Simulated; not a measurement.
Write a Python script for the Python package of the program (0.2.0) that makes energies of removing a hydrogen of C₂H₇FSi₂, SMILES FC1[SiH2]C1[SiH3]. Use (for the species named): CAM-B3LYP, def2-SVP basis, multiplicity 1.

```xyz
12

F    -0.9993    1.2288    2.0768
C    -0.1157    0.7766    1.1695
Si    0.2533   -0.9999    1.2078
C    -0.5711    0.0720   -0.0178
Si    0.2058    0.1917   -1.6710
H     0.7069    1.4957    1.0876
H     1.6135   -1.4624    0.6804
H    -0.6311   -1.9657    1.7848
H    -1.7026   -0.1216   -0.0081
H     1.6325    0.5716   -1.4567
H     0.1153   -1.0922   -2.3570
H    -0.4304    1.2500   -2.4622
```

The script, `bde.py`:
```python
import dft as az

BASIS = "def2-SVP"
XC = "cam_b3lyp"


def energy_of(molecule, charge=0, unpaired=0):
    calc = molecule.calculation().basis(gaussian=BASIS).functional(XC)
    if charge:
        calc = calc.charge(charge)
    if unpaired:
        calc = calc.spin("collinear", total=unpaired)
    report = calc.run(threads=1, pin="off").report
    if report["published_state_doubts"]:
        print("  doubts:", report["published_state_doubts"])
    return report["free_energy_ev"]

def without(molecule, index):
    rest = az.Crystal.molecule()
    for i, site in enumerate(molecule.cartesian_sites):
        if i != index:
            rest = rest.atom(site.symbol, site.position_ang)
    return rest


def main() -> None:
    geometry_ang = [
        ("F", (-0.9993, 1.2288, 2.0768)),
        ("C", (-0.1157, 0.7766, 1.1695)),
        ("Si", (0.2533, -0.9999, 1.2078)),
        ("C", (-0.5711, 0.072, -0.0178)),
        ("Si", (0.2058, 0.1917, -1.671)),
        ("H", (0.7069, 1.4957, 1.0876)),
        ("H", (1.6135, -1.4624, 0.6804)),
        ("H", (-0.6311, -1.9657, 1.7848)),
        ("H", (-1.7026, -0.1216, -0.0081)),
        ("H", (1.6325, 0.5716, -1.4567)),
        ("H", (0.1153, -1.0922, -2.357)),
        ("H", (-0.4304, 1.25, -2.4622)),
    ]
    system = az.Crystal.molecule()
    for symbol, xyz in geometry_ang:
        system = system.atom(symbol, xyz)

    whole = energy_of(system, 0)
    hydrogen = energy_of(az.Crystal.molecule().atom("H", (0, 0, 0)), 0, 1)
    print(f"E(molecule) = {whole:.5f} eV, E(H) = {hydrogen:.5f} eV")
    for index in [5, 7, 8]:
        radical = energy_of(without(system, index), 0, 1)
        print(f"H{index}: homolysis {23.060548 * (radical + hydrogen - whole):.1f} kcal/mol")
        anion = energy_of(without(system, index), -1)
        print(f"H{index}: loss of a proton {23.060548 * (anion - whole):.1f} kcal/mol")


if __name__ == "__main__":
    main()
```

```console
$ python bde.py
E(molecule) = -20647.66107 eV, E(H) = -13.54842 eV
H5: homolysis 103.0 kcal/mol
H5: loss of a proton 405.3 kcal/mol
H7: homolysis 93.1 kcal/mol
H7: loss of a proton 370.1 kcal/mol
H8: homolysis 110.6 kcal/mol
H8: loss of a proton 384.2 kcal/mol
```

Caveats:
- Total energies depend on the basis set; only differences at equal settings carry meaning.
- The geometry is a force-field or estimated start, not a minimum of this method, and the basis set is short of its limit. All parts are taken at fixed geometry, without zero-point energy.
- Anions want diffuse functions, which this basis lacks.
- Hardware and time: 27 s on 1 thread of Intel(R) Xeon(R) 6975P-C (Granite Rapids), with other jobs on the host, peak memory 0.44 GiB.
